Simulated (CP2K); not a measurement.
# One shape, several levels: C2H6GeS (SMILES S[CH]1[CH2][GeH2]1)

We compute a comparison of 3 runs (PM3, GFN2-xTB, GFN1-xTB) of C2H6GeS. 

Program for the calculation: CP2K 2026.2.

4 further runs of the same task are left out: 4 set aside as unsound or not needed.

## (1) Starting point

The species is C2H6GeS (10 atoms), meant as a singlet with charge 0. SMILES: `S[CH]1[CH2][GeH2]1`. The shape comes from a force field and isn't a relaxed structure. This is one conformer, not always the lowest.

Bond lengths: S1–C2 1.773 Å, C2–C3 1.444 Å, C2–Ge4 1.979 Å, C3–Ge4 1.963 Å, S1–H5 1.438 Å, C2–H6 1.128 Å, C3–H7 1.164 Å, C3–H8 1.067 Å, Ge4–H9 1.602 Å, Ge4–H10 1.503 Å. Some angles: S1–C2–C3 111.6°, S1–C2–Ge4 113.6°, C3–C2–Ge4 67.9°, C2–C3–Ge4 69.1°, C2–Ge4–C3 43.0°, S1–C2–H6 120.9°, C3–C2–H6 117.3°, Ge4–C2–H6 114.2°, C2–S1–H5 92.7°, C2–C3–H7 114.2°.

## (2) Energy and gradient at PM3 (run 1)

Contents of job.inp:

```
&FORCE_EVAL
 METHOD QS
 &DFT
  CHARGE 0
  MULTIPLICITY 1
  &QS
   METHOD PM3
   EPS_DEFAULT 1.0E-10
   &SE
    &COULOMB
     CUTOFF [angstrom] 50
     RC_RANGE [angstrom] 0
    &END
    &EXCHANGE
     CUTOFF [angstrom] 50
     RC_RANGE [angstrom] 0
    &END
   &END
  &END
  &POISSON
   PERIODIC NONE
   POISSON_SOLVER ANALYTIC
  &END
  &SCF
   SCF_GUESS ATOMIC
   EPS_SCF 1.0E-07
   MAX_SCF 40
   &OT ON
    MINIMIZER DIIS
    PRECONDITIONER FULL_ALL
    ENERGY_GAP 0.2
   &END
   &OUTER_SCF
    EPS_SCF 1.0E-07
    MAX_SCF 8
   &END
  &END
  &PRINT
   &MOMENTS
    PERIODIC F
    REFERENCE COM
    MAX_MOMENT 1
   &END
   &MO_CUBES
    NLUMO 5
    NHOMO -1
    WRITE_CUBE F
   &END
   &HIRSHFELD OFF
   &END
  &END
 &END
 &SUBSYS
  &CELL
   ABC [angstrom] 12.2 11.1 11.1
   PERIODIC NONE
  &END
  &COORD
   UNIT bohr
   S     -3.3402799     0.4569358    -2.0422270
   C     -0.2297907     1.0848918    -0.9681067
   C      1.3623036    -1.1224973    -1.1602918
   Ge     0.5253439    -0.4006219     2.3808659
   H     -4.3781175     2.5511303    -0.6561129
   H      0.6840809     2.9812319    -1.3084464
   H      3.4874896    -0.6725535    -1.5112140
   H      0.6290898    -2.8272193    -1.9492525
   H     -1.3626815    -2.5726731     3.3204378
   H      2.7795982     0.4248104     3.9000168
  &END
  &TOPOLOGY
   &CENTER_COORDINATES
   &END
  &END
 &END
 &PRINT
  &FORCES ON
  &END
 &END
&END
&GLOBAL
 PROJECT_NAME job
 RUN_TYPE ENERGY_FORCE
 PRINT_LEVEL MEDIUM
&END
```

Run with:

```
$ OMP_NUM_THREADS=1 cp2k.psmp -i job.inp -o job.out
```

Output:

```text
CP2K| version string:                                       CP2K version 2026.2
[...]
 GLOBAL| Method name                                                        CP2K
[...]
 GLOBAL| Run type                                                   ENERGY_FORCE
[...]
                             - Atoms:                                         10
[...]
                             - Spherical basis functions:                     22
[...]
 Number of electrons:                                                         24
[...]
     1 OT DIIS     0.15E+00    0.0     0.27118225       -18.2178628344 -1.82E+01
[...]
    11 OT DIIS     0.15E+00    0.0     0.00000007       -22.1008313510 -7.11E-13
  *** SCF run converged in    11 steps ***
  Core-core repulsion energy [eV]:                           1308.63101792400835
  Core Hamiltonian energy [eV]:                              -895.51096561071665
  Two-electron integral energy [eV]:                        -2029.02851551107119
  Electronic energy [eV]:                                   -1910.02522336625248
  Total energy [eV]:                                         -601.39420544224390
  Atomic reference energy [eV]:                               603.50668406840271
  Heat of formation [kcal/mol]:                                48.71491826207107
[...]
 SE_DIPOLE| Moment [Debye]         -0.68247645      -1.18661578       1.00066191
 SE_DIPOLE| Derivative [a.u.]       0.00000000       0.00000000       0.00000000
 *** WARNING in qs_scf_post_se.F:140 :: Printing of MO cube files not ***
 *** implemented for Semi-Empirical method.                           ***
 ENERGY| Total FORCE_EVAL ( QS ) energy [hartree]            -22.100831351043290
 FORCES| Atomic forces [hartree/bohr]
 FORCES|   Atom     x               y               z               |f|
 FORCES|      1 -6.67923261E-03  3.20609159E-02  1.32874802E-02   3.53422072E-02
 FORCES|      2  1.40531585E-03  3.94508382E-03 -4.82059830E-03   6.38566887E-03
 FORCES|      3  5.42077715E-02  2.71981908E-02 -6.55277061E-03   6.10013350E-02
 FORCES|      4 -8.81026248E-03 -2.64515685E-02  1.48764296E-02   3.16008601E-02
 FORCES|      5 -3.85101055E-04 -1.73594982E-02 -1.34020327E-02   2.19343330E-02
 FORCES|      6 -1.15505077E-02 -1.41490853E-02  1.42444520E-03   1.83204773E-02
 FORCES|      7 -3.49351082E-02 -1.50127167E-02  2.61567597E-05   3.80242571E-02
 FORCES|      8 -1.26650913E-03 -1.44097678E-02 -7.80758012E-03   1.64378758E-02
 FORCES|      9  1.64601743E-02  2.42344590E-02 -4.96474221E-04   2.93000483E-02
 FORCES|     10 -8.44654049E-03 -5.60130256E-05  3.46494423E-03   9.12978764E-03
 FORCES| Sum    -3.46944695E-17 -1.38777878E-17  2.77555756E-16
 FORCES| Total atomic force                                       2.80059810E-16
[...]
```

It took 0.68 s on 1 thread of Arm Neoverse V1, shared host.

## (3) The energy at GFN2-xTB (run 2)

Contents of molecule.xyz:

```xyz
10

S     -1.767600     0.241800    -1.080700
C     -0.121600     0.574100    -0.512300
C      0.720900    -0.594000    -0.614000
Ge     0.278000    -0.212000     1.259900
H     -2.316800     1.350000    -0.347200
H      0.362000     1.577600    -0.692400
H      1.845500    -0.355900    -0.799700
H      0.332900    -1.496100    -1.031500
H     -0.721100    -1.361400     1.757100
H      1.470900     0.224800     2.063800
```

Contents of qs.inp:

```
&global
  project_name qs
  run_type ENERGY
  print_level MEDIUM
&end global

&force_eval
  method Quickstep
  &dft
    &qs
      method XTB
      eps_default 1.0E-10
      &xtb
        gfn_type TBLITE
        &tblite
          method GFN2
        &end tblite
        check_atomic_charges F
      &end xtb
    &end qs
    &poisson
      periodic NONE
      poisson_solver ANALYTIC
    &end poisson
    &scf
      scf_guess ATOMIC
      eps_scf 1.0E-06
      max_scf 150
      added_mos 2
      &diagonalization
        algorithm STANDARD
      &end diagonalization
      &mixing
        method DIRECT_P_MIXING
        alpha 0.4
      &end mixing
      &smear ON
        method FERMI_DIRAC
        electronic_temperature [K] 300
      &end smear
    &end scf
    &print
      &moments
        periodic F
        reference COM
        max_moment 1
      &end moments
      &mo ON
        energies T
        occupation_numbers T
        ndigits 6
        &each
          qs_scf 0
        &end each
        add_last NUMERIC
      &end mo
      &hirshfeld OFF
      &end hirshfeld
    &end print
  &end dft
  &subsys
    &cell
      abc 14.2 13.1 13.1
      periodic NONE
    &end cell
    &topology
      coord_file_name molecule.xyz
      coord_file_format XYZ
      &center_coordinates
      &end center_coordinates
    &end topology
  &end subsys
&end force_eval
```

Run with:

```
$ OMP_NUM_THREADS=1 cp2k.psmp -i qs.inp -o qs.out
```

Output:

```text
CP2K| version string:                                       CP2K version 2026.2
[...]
 GLOBAL| Method name                                                        CP2K
[...]
 GLOBAL| Run type                                                         ENERGY
[...]
                             - Atoms:                                         10
[...]
                             - Spherical basis functions:                     32
[...]
 Number of electrons:                                                         24
[...]
  *** SCF run converged in    13 steps ***
[...]
  Fermi energy:                                                -0.26651178376855
[...]
 TB_DIPOLE| Moment [Debye]          0.60351389       0.58418906       1.78112774
 TB_DIPOLE| Derivative [a.u.]       0.00000000       0.00000000       0.00000000
[...]
 ENERGY| Total FORCE_EVAL ( QS ) energy [hartree]            -12.406069843434995
[...]
```

Run time: 0.28 s. Hardware: 1 thread of Arm Neoverse V1, shared host.

## (4) Energy and gradient at GFN1-xTB (run 3)

Contents of molecule.inp:

```
&GLOBAL
   PROJECT_NAME molecule
   RUN_TYPE ENERGY_FORCE
   PRINT_LEVEL MEDIUM
&END GLOBAL

&FORCE_EVAL
   METHOD Quickstep
   &DFT
      # Quickstep
      &QS
         METHOD XTB
         EPS_DEFAULT 1.0E-10
         &XTB
            GFN_TYPE TBLITE
            &TBLITE
               METHOD GFN1
            &END TBLITE
            CHECK_ATOMIC_CHARGES F
         &END XTB
      &END QS
      # cluster boundary conditions
      &POISSON
         PERIODIC NONE
         POISSON_SOLVER ANALYTIC
      &END POISSON
      # self-consistent field
      &SCF
         SCF_GUESS ATOMIC
         EPS_SCF 1.0E-06
         MAX_SCF 150
         ADDED_MOS 8
         &DIAGONALIZATION
            ALGORITHM STANDARD
         &END DIAGONALIZATION
         &MIXING
            METHOD DIRECT_P_MIXING
            ALPHA 0.4
         &END MIXING
         &SMEAR ON
            METHOD FERMI_DIRAC
            ELECTRONIC_TEMPERATURE [K] 300
         &END SMEAR
      &END SCF
      &PRINT
         &MOMENTS
            PERIODIC F
            REFERENCE COM
            MAX_MOMENT 1
         &END MOMENTS
         &MO ON
            ENERGIES T
            OCCUPATION_NUMBERS T
            NDIGITS 6
            &EACH
               QS_SCF 0
            &END EACH
            ADD_LAST NUMERIC
         &END MO
         &HIRSHFELD OFF
         &END HIRSHFELD
      &END PRINT
   &END DFT
   &SUBSYS
      &CELL
         ABC 12.2 11.1 11.1
         PERIODIC NONE
      &END CELL
      &COORD
         S     -1.767600     0.241800    -1.080700
         C     -0.121600     0.574100    -0.512300
         C      0.720900    -0.594000    -0.614000
         Ge     0.278000    -0.212000     1.259900
         H     -2.316800     1.350000    -0.347200
         H      0.362000     1.577600    -0.692400
         H      1.845500    -0.355900    -0.799700
         H      0.332900    -1.496100    -1.031500
         H     -0.721100    -1.361400     1.757100
         H      1.470900     0.224800     2.063800
      &END COORD
      &TOPOLOGY
         &CENTER_COORDINATES
         &END CENTER_COORDINATES
      &END TOPOLOGY
   &END SUBSYS
   # extra output
   &PRINT
      &FORCES ON
      &END FORCES
   &END PRINT
&END FORCE_EVAL
```

Run with:

```
$ OMP_NUM_THREADS=1 cp2k.psmp -i molecule.inp -o molecule.out
```

Output:

```text
CP2K| version string:                                       CP2K version 2026.2
[...]
 GLOBAL| Method name                                                        CP2K
[...]
 GLOBAL| Run type                                                   ENERGY_FORCE
[...]
                             - Atoms:                                         10
[...]
                             - Spherical basis functions:                     38
[...]
 Number of electrons:                                                         24
[...]
  *** SCF run converged in    53 steps ***
[...]
  Fermi energy:                                                -0.29513987592621
[...]
 TB_DIPOLE| Moment [Debye]         -0.32942589       0.99584587      -0.29137569
 TB_DIPOLE| Derivative [a.u.]       0.00000000       0.00000000       0.00000000
[...]
 ENERGY| Total FORCE_EVAL ( QS ) energy [hartree]            -12.727359429311194
 FORCES| Atomic forces [hartree/bohr]
 FORCES|   Atom     x               y               z               |f|
 FORCES|      1 -1.72647194E-02  4.03619385E-02  2.00339281E-02   4.82546878E-02
 FORCES|      2 -9.67326691E-03  3.72550138E-02  1.49893559E-02   4.13060400E-02
 FORCES|      3  7.33227584E-02 -1.48787117E-02  1.06808333E-02   7.55756784E-02
 FORCES|      4 -2.34952384E-02 -9.57957613E-03  5.70201334E-03   2.60059121E-02
 FORCES|      5  8.86420456E-03 -3.08740644E-02 -2.24158442E-02   3.91695295E-02
 FORCES|      6 -1.44571421E-02 -1.90504230E-02 -1.20981500E-03   2.39455889E-02
 FORCES|      7 -3.34452646E-02 -1.18927742E-02 -4.69756377E-03   3.58062971E-02
 FORCES|      8 -3.41705732E-04 -7.66985810E-03 -1.17349530E-02   1.40232881E-02
 FORCES|      9  2.02928252E-02  2.28533096E-02 -7.55208700E-03   3.14818445E-02
 FORCES|     10 -3.80245092E-03 -6.52485435E-03 -3.79586768E-03   8.45227595E-03
 FORCES| Sum    -4.64038530E-17  1.13624388E-16  9.49761103E-17
 FORCES| Total atomic force                                       1.55191110E-16
[...]
```

It took 0.36 s on 1 thread of Arm Neoverse V1, shared host.

## (5) The series

```csv
run,level,task,SCF convergence threshold,energy (Eh),dipole moment (D),largest force (eV/Å),wall time
1,PM3,gradient,1e-07,-22.100831,1.70,3.137,0.68 s
2,GFN2-xTB,energy,1e-06,-12.406070,1.97,–,0.28 s
3,GFN1-xTB,gradient,1e-06,-12.727359,1.09,3.886,0.36 s
```

## (6) Outcome

| quantity | value |
| --- | --- |
| run 3: total energy | -12.72736 Eh |
| run 3: dipole moment (from atomic charges alone) | 1.09 D |
| run 3: HOMO energy | -10.26 eV |
| run 3: LUMO energy | -7.14 eV |
| run 3: HOMO–LUMO gap | 3.13 eV |
| run 3: largest force on an atom | 3.886 eV/Å |

What this shows: The dipole moment (its size) runs from 1.09 D (GFN1-xTB) to 1.97 D (GFN2-xTB). Some of these are taken from atomic charges alone. Force-field and semi-empirical energies have zeros of their own, so their totals don't compare. All runs together took 1.3 s, the longest 0.68 s.
